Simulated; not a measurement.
**Ionising neptunium step by step, Np to Np²³⁺**

One table from this session's results is given with a row withheld; the runs are named, their logs left out.

Method: non-relativistic Kohn-Sham, PBE, spin-polarised, spherical densities, point nucleus; open shells are filled with parallel spins first. Code: a radial shooting solver on a logarithmic mesh, Libxc functionals.

## What is computed

* element: neptunium (Z = 93)
* charges: 0 to 23
* first configuration: [Rn] 5f4 6d1 7s2
* last configuration: [Xe] 4f14 5d2

Outer shells as boxes (Hund's rule):

Np
```
[Rn] core
5f [↑ ][↑ ][↑ ][↑ ][  ][  ][  ]
6d [↑ ][  ][  ][  ][  ]
7s [↑↓]
```

Np²³⁺
```
[Xe] core
4f [↑↓][↑↓][↑↓][↑↓][↑↓][↑↓][↑↓]
5d [↑ ][↑ ][  ][  ][  ]
```

The first run:

The run's settings:

```text
Z 93
configuration [Rn] 5f4 6d1 7s2
relativity non-relativistic
functional pbe,pbe
spin polarised
nucleus point
```

Steps of the session up to this table: Np, [Rn] 5f4 6d1 7s2.

One table of the session follows, with a row left open; its other results are not shown here.

It belongs to the step «Np, [Rn] 5f4 6d1 7s2». Sizes of the orbitals, from the radial functions (bohr):

| level | <r> | outermost maximum (interpolated) | 90 % within | nodes |
| --- | --- | --- | --- | --- |
| 6p up | 1.857 | 1.65 | 2.67 | 4 |
| 6p down | 1.882 | 1.67 | 2.71 | 4 |
| 5f up | ? | ? | ? | ? |
| 5f down | 1.263 | 0.959 | 2.01 | 1 |
| 6d up | 2.858 | 2.21 | 4.45 | 3 |
| 7s up | 4.571 | 3.96 | 6.66 | 6 |
| 7s down | 4.764 | 4.12 | 6.96 | 6 |
| 6d down | 3.053 | 2.26 | 4.84 | 3 |

Q: Estimate the row for 5f up from the others.

**Answer.** <r>: 1.243; outermost maximum (interpolated): 0.962; 90 % within: 1.96; nodes: 1. In the column «<r>» it is the lowest.

Limits of these values: The value falls from Np to Np⁺, which no real series does: the configurations typed for these ions aren't both the lowest at this level. Relativity is left out here, which matters for elements this heavy. Open shells are spherical and high-spin; term and fine-structure splittings are not resolved.

Cost: 24 timed runs behind this took 0.23 to 0.32 s of wall time each (median 0.27 s), on one thread (processor not recorded).
